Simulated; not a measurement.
# Li, Li55 defect cell: relaxing cell and atoms and relaxing the atoms

Aim: for Li, Li55 defect cell, 6 runs in a chain (relaxing cell and atoms and relaxing the atoms).

Method: DFT PBE, scalar-relativistic, plane waves, PAW.

## 1. The system as given

It takes space group Im-3m (No. 229, cubic). The conventional cell has a = 3.450 Å, b = 3.450 Å, c = 3.450 Å, α = 90.00°, β = 90.00°, γ = 90.00°. Li (site symmetry m-3m) has 8 Li at 2.99 Å as nearest neighbours.

As a file:

```
CELL_PARAMETERS angstrom
3.45000 0.00000 0.00000
0.00000 3.45000 0.00000
0.00000 0.00000 3.45000
ATOMIC_POSITIONS crystal
Li 0.00000 0.00000 0.00000
Li 0.50000 0.50000 0.50000
```

## 2. Relaxing cell and atoms: Li, no spin

input.yaml reads:

```yaml
crystal:
  lattice:
    - [3.45, 0.0, 0.0]
    - [0.0, 3.45, 0.0]
    - [0.0, 0.0, 3.45]
  atoms:
    - { symbol: Li, position: [0.0, 0.0, 0.0] }
    - { symbol: Li, position: [0.5, 0.5, 0.5] }
scf:
  occupations: { method: methfessel_paxton, width: 0.1 }
output:
  forces: true
  stress: true
  eigenvalues: true
  write_density: true
  write_potential: true
  elf: true
  volumetric_format: npy
hamiltonian:
  xc: pbe
kpoints:
  mp_grid: { grid: [18, 18, 18] }
relax:
  f_tol: 0.005
  cell: { stress_tol: 0.02 }
```

Launch:

```bash
$ dft run input.yaml --threads 4 --pin off --max-ram 14336MiB --backend cpu --events-out ev --progress --plain --runs-dir out
```

Log:

```text
Warning: RAYON_NUM_THREADS=4 ignored (pool sized by the plan → 4); use --threads N
Engine: dft, x86_64-unknown-linux-gnu
Pseudopotentials: kind: paw
Pseudopotential: Li, paw, valence charge 3, recommended cutoff 420 eV (normal), Li.paw
Functional definition: PBE
  parameter kappa = 0.804
  parameter beta = 0.06672455060314922
  exchange = pbe_x(kappa = kappa, mu = beta*pi^2/3)
  correlation = pbe_c(beta = beta)
Crystal: 2 atoms, lattice volume = 41.064 Å³
Basis set: ecut = 420 eV, 799 PW (Γ), exchange–correlation on 48×48×48 points (8 copies of the dense FFT grid, shifted against one another)
Bands: 7, of which v1, the nominal top of the filled ones, is band 3 counted from 1 (2 counted from 0)
Symmetry: 96 space group operations
Space group: Im-3m (ITA 229), of the structure as read, at distance tolerance 3.5e-5 Å
k-points: 220 of 5832
Non-local potential: Li, projectors of the file, l = 0: 3, l = 1: 2, l = 2: 1
PAW form: soft (Blöchl's): semilocal exchange-correlation on the pseudo side does not see the compensation charge
PAW one-centre angular grid: Li, 110 points (default); XC on 64 Gauss nodes
Initial density: superposition of atomic densities (neutral atoms: chi_scale 0, normalization atom), corrected by the library's trained network
Initial wavefunctions: pseudopotential atomic-orbital guess
Functional: x = pbe(κ = 0.804, μ = 0.2195149727645171), c = pbe(β = 0.06672455060314922)
SCF iter   1: F=—  HF=-409.372985 eV  |F-HF|=—  |Δ(HF+E_count)|=         —  Δρ=1.43e-4  dr2=6.49e-6  ethr=1.77e-3  ⟨swp⟩=4.0  Hψ=10647  notcnv=0
preconditioner: auto → none  [metal: Δε(μ)=0.014 eV  Ē_g=6.236 eV  σ=0.100 eV  W_gap=0.12  n_scr=6 (ndim 8)  ℏωp=8.2 eV  f_vac=0.000  D(μ)=1.07/eV (n_scr^D=6)  sad-step TF]
SCF iter   2: F=—  HF=-409.372923 eV  |F-HF|=—  |Δ(HF+E_count)|=   6.20e-5  S|Δr|=    0.00e0  Δρ=8.96e-5  dr2=2.84e-6  ethr=1.08e-7  ⟨swp⟩=2.0  Hψ=3950  notcnv=0
SCF iter   3: F=-409.372924 eV  HF=-409.372924 eV  |F-HF|=2.56e-8  |Δ(HF+E_count)|=   1.10e-6  S|Δr|=    0.00e0  Δρ=8.76e-6  dr2=2.64e-8  ethr=1.67e-9  ⟨swp⟩=4.7  Hψ=8295  notcnv=0
SCF 1 converged in 3 iterations: F = -409.372924 eV  dr2 = 2.64e-8
relax step   1: F+E_penalty+E_count = -409.37292392 eV  Δ(F+E_penalty+E_count) = +0.000e0 eV  max|allowed force component| = 2.420e-30 eV/Å  Δτ_max = 0.0000 Å  P = -0.197 GPa  Ω = 41.064 Å³  (3 SCF iters, dr2 threshold 1.00e-7 eV, accepted)
Crystal: 2 atoms, lattice volume = 40.752 Å³
Initial density: handed on by an earlier stage of this run
Initial wavefunctions: those handed on with the density
iter 1 solved again at ethr=1.10e-8 eV; its pass at ethr=3.10e-3 eV (dr2=6.63e-7 eV) is discarded
SCF iter   1: F=—  HF=-409.373243 eV  |F-HF|=—  |Δ(HF+E_count)|=         —  Δρ=3.76e-5  dr2=6.28e-7  ethr=1.10e-8  ⟨swp⟩=2.0  Hψ=13857  notcnv=0
preconditioner: auto → none  [metal: Δε(μ)=0.015 eV  Ē_g=6.265 eV  σ=0.100 eV  W_gap=0.13  n_scr=6 (ndim 8)  ℏωp=8.2 eV  f_vac=0.000  D(μ)=1.06/eV (n_scr^D=6)]
SCF iter   2: F=—  HF=-409.373210 eV  |F-HF|=—  |Δ(HF+E_count)|=   3.26e-5  S|Δr|=    0.00e0  Δρ=1.88e-5  dr2=1.59e-7  ethr=1.05e-8  ⟨swp⟩=2.6  Hψ=2121  notcnv=0
SCF iter   3: F=-409.373210 eV  HF=-409.373210 eV  |F-HF|=5.63e-10  |Δ(HF+E_count)|=   4.63e-7  S|Δr|=    0.00e0  Δρ=1.50e-6  dr2=2.66e-10  ethr=1.61e-9  ⟨swp⟩=6.2  Hψ=7072  notcnv=0
SCF 2 converged in 3 iterations: F = -409.373210 eV  dr2 = 2.66e-10
relax step   2: F+E_penalty+E_count = -409.37320966 eV  Δ(F+E_penalty+E_count) = -2.857e-4 eV  max|allowed force component| = 3.177e-31 eV/Å  Δτ_max = 0.0000 Å  P = -0.095 GPa  Ω = 40.752 Å³  energy of the carried Pulay correction = +2.118e-6 eV  (3 SCF iters, dr2 threshold 9.67e-8 eV, accepted)
Crystal: 2 atoms, lattice volume = 40.468 Å³
Basis set: ecut = 420 eV, 751 PW (Γ), exchange–correlation on 48×48×48 points (8 copies of the dense FFT grid, shifted against one another)
iter 1 solved again at ethr=1.27e-8 eV; its pass at ethr=3.10e-3 eV (dr2=7.61e-7 eV) is discarded
SCF iter   1: F=—  HF=-409.373326 eV  |F-HF|=—  |Δ(HF+E_count)|=         —  Δρ=3.95e-5  dr2=7.29e-7  ethr=1.27e-8  ⟨swp⟩=2.2  Hψ=13766  notcnv=0
preconditioner: auto → none  [metal: Δε(μ)=0.016 eV  Ē_g=6.292 eV  σ=0.100 eV  W_gap=0.13  n_scr=6 (ndim 8)  ℏωp=8.3 eV  f_vac=0.000  D(μ)=1.06/eV (n_scr^D=6)]
SCF iter   2: F=—  HF=-409.373295 eV  |F-HF|=—  |Δ(HF+E_count)|=   3.11e-5  S|Δr|=    0.00e0  Δρ=1.99e-5  dr2=1.84e-7  ethr=1.22e-8  ⟨swp⟩=2.1  Hψ=1885  notcnv=0
SCF iter   3: F=-409.373295 eV  HF=-409.373295 eV  |F-HF|=4.63e-10  |Δ(HF+E_count)|=   3.97e-7  S|Δr|=    0.00e0  Δρ=1.49e-6  dr2=2.48e-10  ethr=3.73e-10  ⟨swp⟩=4.1  Hψ=6298  notcnv=0
SCF 3 converged in 3 iterations: F = -409.373295 eV  dr2 = 2.48e-10
relax step   3: F+E_penalty+E_count = -409.37329451 eV  Δ(F+E_penalty+E_count) = -8.484e-5 eV  max|allowed force component| = 2.029e-31 eV/Å  Δτ_max = 0.0000 Å  P = +0.002 GPa  Ω = 40.468 Å³  energy of the carried Pulay correction = +4.065e-6 eV  (3 SCF iters, dr2 threshold 2.24e-8 eV, accepted)
Initial wavefunctions: pseudopotential atomic-orbital guess (no wavefunctions were taken with the density)
iter 1 solved again at ethr=1.42e-10 eV; its pass at ethr=3.10e-3 eV (dr2=8.50e-9 eV) is discarded
SCF iter   1: F=—  HF=-409.373320 eV  |F-HF|=—  |Δ(HF+E_count)|=         —  Δρ=2.69e-6  dr2=6.50e-10  ethr=1.42e-10  ⟨swp⟩=3.3  Hψ=15874  notcnv=0
SCF iter   2: F=—  HF=-409.373290 eV  |F-HF|=—  |Δ(HF+E_count)|=   2.98e-5  S|Δr|=    0.00e0  Δρ=6.20e-7  dr2=2.12e-11  ethr=1.08e-11  ⟨swp⟩=2.8  Hψ=2434  notcnv=0
SCF iter   3: F=—  HF=-409.373290 eV  |F-HF|=—  |Δ(HF+E_count)|=  2.99e-10  S|Δr|=    0.00e0  Δρ=3.12e-7  dr2=5.42e-12  ethr=1.00e-12  ⟨swp⟩=4.0  Hψ=4166  notcnv=0
SCF iter   4: F=-409.373290 eV  HF=-409.373290 eV  |F-HF|=5.68e-14  |Δ(HF+E_count)|=  1.03e-10  S|Δr|=    0.00e0  Δρ=7.38e-9  dr2=5.36e-15  ethr=1.00e-12  ⟨swp⟩=3.9  Hψ=3961  notcnv=0
SCF 4 converged in 4 iterations: F = -409.373290 eV  dr2 = 5.36e-15
relax step   4: F+E_penalty+E_count = -409.37329016 eV  Δ(F+E_penalty+E_count) = +4.344e-6 eV  max|allowed force component| = 3.241e-31 eV/Å  Δτ_max = 0.0000 Å  P = +0.002 GPa  Ω = 40.468 Å³  stress off target by 1.83e-3 GPa  SCF on the basis re-selected at this cell (its energy is not comparable with the rows above)  (4 SCF iters)
basis re-selected at this cell: Δ(F+E_penalty+E_count) = +4.344e-6 eV, ΔP = +0.000 GPa vs the last step (what re-selecting the basis moved, of the pressure what is left beyond the Pulay correction that the steps carried, after the strain that the cell walked since its last selection, with what the two solves' SCF thresholds leave and, on support functions, any second-order correction that the steps lacked; it is no measure of the basis error at this ecutwfc). This SCF's stress stands 1.83e-3 GPa from its target on what of the cell is left free (relax.cell.stress_tol is 2.00e-2 GPa) and its largest allowed force component is 3.24e-31 eV/Å (relax.f_tol is 5.00e-3 eV/Å): within both
SCF converged after 4 iterations
Stability not checked: this state was not tested for a lower state beside it, because cold or Methfessel-Paxton smearing, or corrected tetrahedra, fill the levels in a way that the test cannot read (fill_not_monotonic; see scf.lower_state_search)
Free energy (F): -409.373290 eV
Harris-Foulkes:  -409.373290 eV  (|F-HF|=5.68e-14)
Internal energy: -409.372973 eV  (E = F + TS)
E sigma→0 (E₀):  -409.373211 eV
Entropy (-TS):   -0.000317 eV (-0.158 meV/atom)
Fermi energy:    1.052886 eV
--- Per-component energies (eV) ---
  E_band       = -182.583463
  E_kinetic    = 42.413536
  E_local      = -264.213207  (includes V_loc(G=0)·N_el)
  E_nonlocal   = -66.486554
  E_hartree    = 78.448975
  E_xc         = -20.140157
  E_vxc        = -25.925822  (∫ρ·V_xc dr)
  E_paw        = -42.023027  (= ΣΔE_a)
  E_vpaw       = -25.269375  (= ΣTr[D̂ρ^β])
  E_aug_tail   = 0.000009  (compensation charges beyond the density's cutoff)
  E_ewald      = -137.372550
  E_smearing   = -0.000317  (= −TS)
  E_closure    = 0.000000  (closes the sum)
  Σ components = -409.373290   (vs F -409.373290, Δ=0.00e0)
--- Forces (eV/Å), atoms counted from 1 ---
  atom   1  Li    -0.00000000    -0.00000000    -0.00000000
  atom   2  Li    -0.00000000     0.00000000    -0.00000000
  max |Σ_I F_I| component: 1.24e-30 eV/Å
--- Stress (GPa, compression-positive) ---
        0.001834       0.000000       0.000000
        0.000000       0.001834      -0.000000
        0.000000      -0.000000       0.001834
  P = ⅓ Tr σ = 0.0018 GPa (0.018 kbar)
--- Band table (eV; the first three rows and the last of 220) ---
  k-point 0: bands = ["-45.4831", "-45.4503", "-2.5474", "6.5575", "6.5575", "6.5575", "8.8113"]
  k-point 1: bands = ["-45.4828", "-45.4505", "-2.5181", "6.0961", "6.5953", "6.5953", "8.8506"]
  k-point 2: bands = ["-45.4819", "-45.4511", "-2.4301", "5.2259", "6.7088", "6.7088", "8.9686"]
  k-point 219: bands = ["-45.4622", "-45.4622", "4.4160", "4.4160", "4.4160", "4.4160", "4.4160"]
--- Relaxed structure (3 steps of the walk, 3 accepted, 1 SCFs on fresh bases) ---
  F+E_penalty+E_count = -409.37329016 eV   max|allowed force component| = 3.241e-31 eV/Å   (the final SCF, on the basis selected at the relaxed cell)
  cell:  # Å, volume = 40.4681 Å³
    - [3.43324081167722, 2.6481536735324493e-34, 2.246918268451775e-34]
    - [2.6481536735324493e-34, 3.43324081167722, -4.012354050806741e-35]
    - [-3.209883240645393e-35, -4.012354050806741e-35, 3.43324081167722]
  atoms:
    - { symbol: Li, position: [0.0, 0.0, 0.0] }
    - { symbol: Li, position: [0.5, 0.5, 0.5] }
```

Run time: 2.2 s. Hardware: 4 threads of Intel Xeon 6975P-C (Granite Rapids), shared host; peak memory 0.43 GiB.

The steps of the relaxation:

| step | energy from step 1 (eV/cell) | largest force component (eV/Å) | pressure (GPa) | volume (Å³) |
| --- | --- | --- | --- | --- |
| 1 | 0.0000 | 0.0000 | -0.20 | 41.06 |
| 2 | -0.0003 | 0.0000 | -0.09 | 40.75 |
| 3 | -0.0004 | 0.0000 | 0.00 | 40.47 |
| 4 | -0.0004 | 0.0000 | 0.00 | 40.47 |

Step 1 is the start. Step 4 repeats the geometry before it on a plane-wave basis chosen anew for that cell, so its energy need not be comparable with the rows above.

|  | before | after | change |
| --- | --- | --- | --- |
| a (Å) | 3.450 | 3.433 | -0.5 % |
| b (Å) | 3.450 | 3.433 | -0.5 % |
| c (Å) | 3.450 | 3.433 | -0.5 % |
| volume (Å³/atom) | 20.53 | 20.23 | -1.5 % |
| shortest distance (Å) | 2.988 | 2.973 | -0.5 % |
| space group (0.01 Å) | Im-3m | Im-3m | same |

Forces and stress were held to the start's 96 operations: a distortion of lower symmetry was not tested.

Density in a lattice plane of the grid's cell (edges 3.43 and 3.43 Å, at 0.000 of the third edge), which holds Li.

Ten even steps from '0' (0.05 e/Å³) to '9' (9.47 e/Å³):
```
763100000000000000000136
331000000000000000000013
100000000000000000000000
000000000000000000000000
000000000000000000000000
000000000000000000000000
000000000000000000000000
000000000000000000000000
000000000000000000000000
000000000000000000000000
000000000000000000000000
000000000000000000000000
000000000000000000000000
000000000000000000000000
000000000000000000000000
000000000000000000000000
100000000000000000000000
331000000000000000000013
763100000000000000000136
985200000000000000000258
```
Columns run along the first of these edges and rows up along the second, over one cell in 24 and 20 even steps from the bottom left corner. Atoms in the plane (fractional): Li at (0.00, 0.00).

ELF in the same plane.

Ten even steps from ' ' (0.03) to '@' (1.00):
```
@@@@@@##..      ::==++******++==::      ..##@@@@
@@@@**--      ..--==++******++==--..      --**@@
====::        ::==++**********++==::        ::==
            ..--==++**********++==--..          
          ..--==++**************++==--..        
........::--==++******************++==--::......
------====++++**********************++++====----
++++++++++******************************++++++++
************************************************
************************************************
************************************************
++++++++++******************************++++++++
------====++++**********************++++====----
........::--==++******************++==--::......
          ..--==++**************++==--..        
            ..--==++**********++==--..          
====::        ::==++**********++==::        ::==
@@@@**--      ..--==++******++==--..      --**@@
@@@@@@##..      ::==++******++==::      ..##@@@@
@@@@@@##::      ::==++******++==::      ::##@@@@
```
Columns run along the first of these edges and rows up along the second, over one cell in 24 and 20 even steps from the bottom left corner. Atoms in the plane (fractional): Li at (0.00, 0.00).

Both are smooth fields of the valence electrons: close to the nuclei they are not physical.

Outside the cores ELF peaks at 0.66 between the atoms, 1.9 Å from Li.

(Part 1 of 3 ends here.)
